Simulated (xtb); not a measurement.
# CH5BN2 (SMILES N#C[BH2-][NH3+]) at GFN2-xTB

Aim: the electronic atomisation energy of CH5BN2 at GFN2-xTB, from 5 runs. 

The calculation is run with xtb 6.7.1.

9 further runs of the same task are left out: 9 set aside as unsound or not needed.

### Step 1. The molecule

The species is CH5BN2 (9 atoms), meant as a singlet with charge 0. SMILES: `N#C[BH2-][NH3+]`. Geometry: relaxed at GFN2-xTB.

Bond lengths: N1–C2 1.150 Å, C2–B3 1.550 Å, B3–N4 1.653 Å, B3–H5 1.190 Å, B3–H6 1.190 Å, N4–H7 1.015 Å, N4–H8 1.015 Å, N4–H9 1.015 Å. Some angles: N1–C2–B3 178.1°, C2–B3–N4 104.3°, C2–B3–H5 111.9°, C2–B3–H6 111.9°, N4–B3–H5 106.9°, N4–B3–H6 106.9°, B3–N4–H7 108.8°, B3–N4–H8 108.7°, B3–N4–H9 109.5°, H5–B3–H6 114.2°.

### Step 2. Energy and forces at GFN2-xTB

mol.coord

```
$coord
      3.951455121115     -2.152190186075     -2.080059339898  n
      2.566248077242     -0.682134439206     -1.278456415093  c
      0.636667628648      1.227414912467     -0.177124029661  b
     -1.751908398357     -0.547453658304      0.771688560252  n
     -0.166163618138      2.613736894754     -1.755876823219  h
      1.437835916444      2.273529500537      1.645535714802  h
     -1.113502221674     -1.787775400202      2.089243408864  h
     -2.440864748873     -1.512083255881     -0.737219955739  h
     -3.119767756406      0.566955631910      1.522287776954  h
$end
```

On the command line:

```
$ xtb --grad --json --gfn 2 -P 1 -- mol.coord > xtb.out 2> xtb.err
```

The log of the run:

```text
* xtb version 6.7.1
   ID    Z sym.   atoms
    1    7 n      1, 4
    2    6 c      2
    3    5 b      3
    4    1 h      5-9

           -------------------------------------------------
          |                Calculation Setup                |
           -------------------------------------------------

          program call               : xtb --grad --json --gfn 2 -P 1 -- mol.coord
          coordinate file            : mol.coord
          omp threads                :                     1

           -------------------------------------------------
          |                 G F N 2 - x T B                 |
           -------------------------------------------------

      * Hamiltonian:
        H0-scaling (s, p, d)           1.850000    2.230000    2.230000
        zeta-weighting                 0.500000
      * Dispersion:
        s8                             2.700000
        a1                             0.520000
        a2                             5.000000
        s9                             5.000000
      * Repulsion:
        kExp                           1.500000    1.000000
        rExp                           1.000000
      * Coulomb:
        alpha                          2.000000
        third order                    shell-resolved
        anisotropic                    true
        a3                             3.000000
        a5                             4.000000
        cn-shift                       1.200000
        cn-exp                         4.000000
        max-rad                        5.000000

          ...................................................
          :                      SETUP                      :
          :.................................................:
          :  # basis functions                  21          :
          :  # atomic orbitals                  21          :
          :  # shells                           13          :
          :  # electrons                        22          :
          :  max. iterations                   250          :
          :  Hamiltonian                  GFN2-xTB          :
          :  restarted?                      false          :
          :  GBSA solvation                  false          :
          :  PC potential                    false          :
          :  electronic temp.          300.0000000     K    :
          :  accuracy                    1.0000000          :
          :  -> integral cutoff          0.2500000E+02      :
          :  -> integral neglect         0.1000000E-07      :
          :  -> SCF convergence          0.1000000E-05 Eh   :
          :  -> wf. convergence          0.1000000E-03 e    :
          :  Broyden damping             0.4000000          :
          :  net charge                          0          :
          :  unpaired electrons                  0          :
          ...................................................

 iter      E             dE          RMSdq      gap      omega  full diag
   1    -11.7810197 -0.117810E+02  0.841E+00    5.63       0.0  T
   2    -11.8732241 -0.922044E-01  0.552E+00    5.73       1.0  T
   3    -11.8665010  0.672311E-02  0.347E+00    5.04       1.0  T
   4    -11.9001508 -0.336498E-01  0.165E+00    5.28       1.0  T
   5    -11.9121282 -0.119774E-01  0.416E-01    5.09       1.0  T
   6    -11.9122166 -0.883988E-04  0.145E-01    5.10       1.0  T
   7    -11.9123247 -0.108108E-03  0.325E-02    5.10       1.0  T
   8    -11.9123263 -0.162148E-05  0.830E-03    5.10       4.0  T
   9    -11.9123265 -0.241537E-06  0.339E-03    5.10       9.8  T
  10    -11.9123266 -0.187832E-07  0.257E-04    5.10     129.6  T
  11    -11.9123266 -0.125869E-09  0.106E-04    5.10     313.2  T

   *** convergence criteria satisfied after 11 iterations ***

         #    Occupation            Energy/Eh            Energy/eV
      -------------------------------------------------------------
         1        2.0000           -0.6764645             -18.4075
       ...           ...                  ...                  ...
         5        2.0000           -0.5420911             -14.7510
         6        2.0000           -0.4752127             -12.9312
         7        2.0000           -0.4361590             -11.8685
         8        2.0000           -0.4339793             -11.8092
         9        2.0000           -0.4195852             -11.4175
        10        2.0000           -0.3864271             -10.5152
        11        2.0000           -0.3614911              -9.8367 (HOMO)
        12                         -0.1740039              -4.7349 (LUMO)
        13                         -0.1551346              -4.2214
        14                         -0.0287084              -0.7812
        15                          0.0882740               2.4021
        16                          0.1396574               3.8003
       ...                                ...                  ...
        21                          1.1240433              30.5868
      -------------------------------------------------------------
                  HL-Gap            0.1874872 Eh            5.1018 eV
             Fermi-level           -0.2677475 Eh           -7.2858 eV

 SCC (total)                   0 d,  0 h,  0 min,  0.008 sec
 SCC setup                      ...        0 min,  0.000 sec (  1.543%)
 Dispersion                     ...        0 min,  0.000 sec (  0.918%)
 classical contributions        ...        0 min,  0.000 sec (  0.384%)
 integral evaluation            ...        0 min,  0.001 sec ( 13.111%)
 iterations                     ...        0 min,  0.004 sec ( 53.265%)
 molecular gradient             ...        0 min,  0.002 sec ( 27.635%)
 printout                       ...        0 min,  0.000 sec (  2.891%)

         :::::::::::::::::::::::::::::::::::::::::::::::::::::
         ::                     SUMMARY                     ::
         :::::::::::::::::::::::::::::::::::::::::::::::::::::
         :: total energy             -11.721889355339 Eh    ::
         :: gradient norm              0.000756535558 Eh/a0 ::
         :: HOMO-LUMO gap              5.101785189199 eV    ::
         ::.................................................::
         :: SCC energy               -11.912325055089 Eh    ::
         :: -> isotropic ES            0.055742312009 Eh    ::
         :: -> anisotropic ES          0.009241832709 Eh    ::
         :: -> anisotropic XC          0.018370862517 Eh    ::
         :: -> dispersion             -0.003915153532 Eh    ::
         :: repulsion energy           0.190435699750 Eh    ::
         :: add. restraining           0.000000000000 Eh    ::
         :: total charge               0.000000000000 e     ::
         :::::::::::::::::::::::::::::::::::::::::::::::::::::

           -------------------------------------------------
          |                Property Printout                |
           -------------------------------------------------

    * Orbital Energies and Occupations

         #    Occupation            Energy/Eh            Energy/eV
      -------------------------------------------------------------
         1        2.0000           -0.6764645             -18.4075
         2        2.0000           -0.5922870             -16.1170
         3        2.0000           -0.5878332             -15.9958
         4        2.0000           -0.5877150             -15.9925
         5        2.0000           -0.5420911             -14.7510
         6        2.0000           -0.4752127             -12.9312
         7        2.0000           -0.4361590             -11.8685
         8        2.0000           -0.4339793             -11.8092
         9        2.0000           -0.4195852             -11.4175
        10        2.0000           -0.3864271             -10.5152
        11        2.0000           -0.3614911              -9.8367 (HOMO)
        12                         -0.1740039              -4.7349 (LUMO)
        13                         -0.1551346              -4.2214
        14                         -0.0287084              -0.7812
        15                          0.0882740               2.4021
        16                          0.1396574               3.8003
        17                          0.1402042               3.8152
        18                          0.2463160               6.7026
        19                          0.3604308               9.8078
        20                          0.4170871              11.3495
        21                          1.1240433              30.5868
      -------------------------------------------------------------
                  HL-Gap            0.1874872 Eh            5.1018 eV
             Fermi-level           -0.2677475 Eh           -7.2858 eV

     #   Z          covCN         q      C6AA      α(0)
     1   7 n        0.911    -0.299    27.692     7.611
     2   6 c        1.813     0.010    30.921     8.985
     3   5 b        3.570     0.148    19.369     7.253
     4   7 n        3.386    -0.232    26.055     7.581
     5   1 h        0.931    -0.128     6.655     4.034
     6   1 h        0.931    -0.128     6.654     4.034
     7   1 h        0.860     0.210     1.055     1.609
     8   1 h        0.860     0.210     1.055     1.609
     9   1 h        0.860     0.207     1.070     1.620

 Mol. C6AA /au·bohr⁶  :        813.552019
 Mol. C8AA /au·bohr⁸  :      18168.822002
 Mol. α(0) /au        :         44.335924

Wiberg/Mayer (AO) data.
largest (>0.10) Wiberg bond orders for each atom

 ---------------------------------------------------------------------------
     #   Z sym  total        # sym  WBO       # sym  WBO       # sym  WBO
 ---------------------------------------------------------------------------
     1   7 n    2.989 --     2 c    2.877
     2   6 c    3.856 --     1 n    2.877     3 b    0.951
     3   5 b    3.526 --     2 c    0.951     6 h    0.945     5 h    0.945
                             4 n    0.634
     4   7 n    3.505 --     9 h    0.950     7 h    0.949     8 h    0.949
                             3 b    0.634
     5   1 h    0.984 --     3 b    0.945
     6   1 h    0.984 --     3 b    0.945
     7   1 h    0.956 --     4 n    0.949
     8   1 h    0.956 --     4 n    0.949
     9   1 h    0.957 --     4 n    0.950
 ---------------------------------------------------------------------------

Topologies differ in total number of bonds
Writing topology from bond orders to xtbtopo.mol

molecular dipole:
                 x           y           z       tot (Debye)
 q only:       -2.211      -0.258       1.017
   full:       -2.788      -0.327       1.282       7.844
molecular quadrupole (traceless):
                xx          xy          yy          xz          yz          zz
 q only:       -0.894       4.321      -0.231       1.923      -2.289       1.125
  q+dip:       -1.654       4.796      -0.510       3.102      -2.705       2.164
   full:       -1.352       6.436      -0.779       3.160      -3.514       2.131

           -------------------------------------------------
          | TOTAL ENERGY              -11.721889355339 Eh   |
          | GRADIENT NORM               0.000756535558 Eh/α |
          | HOMO-LUMO GAP               5.101785189199 eV   |
           -------------------------------------------------

------------------------------------------------------------------------
------------------------------------------------------------------------
 total:
 * wall-time:     0 d,  0 h,  0 min,  0.025 sec
 *  cpu-time:     0 d,  0 h,  0 min,  0.025 sec
 * ratio c/w:     1.000 speedup
 SCF:
 * wall-time:     0 d,  0 h,  0 min,  0.008 sec
 *  cpu-time:     0 d,  0 h,  0 min,  0.008 sec
 * ratio c/w:     1.000 speedup
```

Standard error:

```text
normal termination of xtb
```

It took 0.074 s on 1 thread of Intel Xeon Platinum 8375C at 2.90GHz (Ice Lake), shared host.

(Continued in part 2 of 2.)
